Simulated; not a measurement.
# TiSi2: the effect of exact exchange

Crystal: TiSi2.

```
CELL_PARAMETERS angstrom
4.37464 0.00000 0.00000
-2.18732 3.78855 0.00000
0.00000 0.00000 2.56101
ATOMIC_POSITIONS crystal
Ti 0.00000 0.00000 0.00000
Si 0.33333 0.66667 0.50000
Si 0.66667 0.33333 0.50000
```

The cell was built by a generator and needn't be a form met in nature.

Alike in all runs:

```yaml
Program: an electronic-structure code
Task: single point
Functional: HSE06 form with a typed share of exact exchange
Potentials_or_basis: built-in PAW
Cutoff: "420 eV (not typed: the program's choice for these potentials)"
k_mesh: 4 × 4 × 5
Occupations: fermi-dirac, width 0.05 eV
Spin: no spin polarisation
```

| exact exchange | pressure (GPa) |
| --- | --- |
| 0.05 | -0.2 |
| 0.1 | -0.9 |
| 0.15 | -1.4 |
| 0.2 | -1.9 |
| 0.25 | -2.3 |
| 0.3 | -2.7 |
| 0.4 | -3.6 |
| 0.5 | ? |

Task: What does the run with exact exchange 0.5 give?

Result: Pressure -4.6 GPa.

Worked out: A parabola through the other rows of the pressure, of slope -5.98 GPa per unit of exact exchange there, extrapolates to -4.2 GPa, against the run's -4.6.

Caveats: all runs use coarse meshes; the PAW data sets come from PBE, with cores solved anew for the run's functional, which leaves a small shift of forces and pressure; the thresholds are loose for stress.

Run times: 8 timed runs behind this (inputs of 3 atoms) took 10 to 14 s of wall time each (median 11 s), on 2 threads of Arm Neoverse V1. Launch command: `dft run input.yaml --threads 2 --pin off --max-ram 5632MiB --backend cpu --events-out ev --progress --plain --runs-dir out`. The hosts were shared, and the program was a development build.
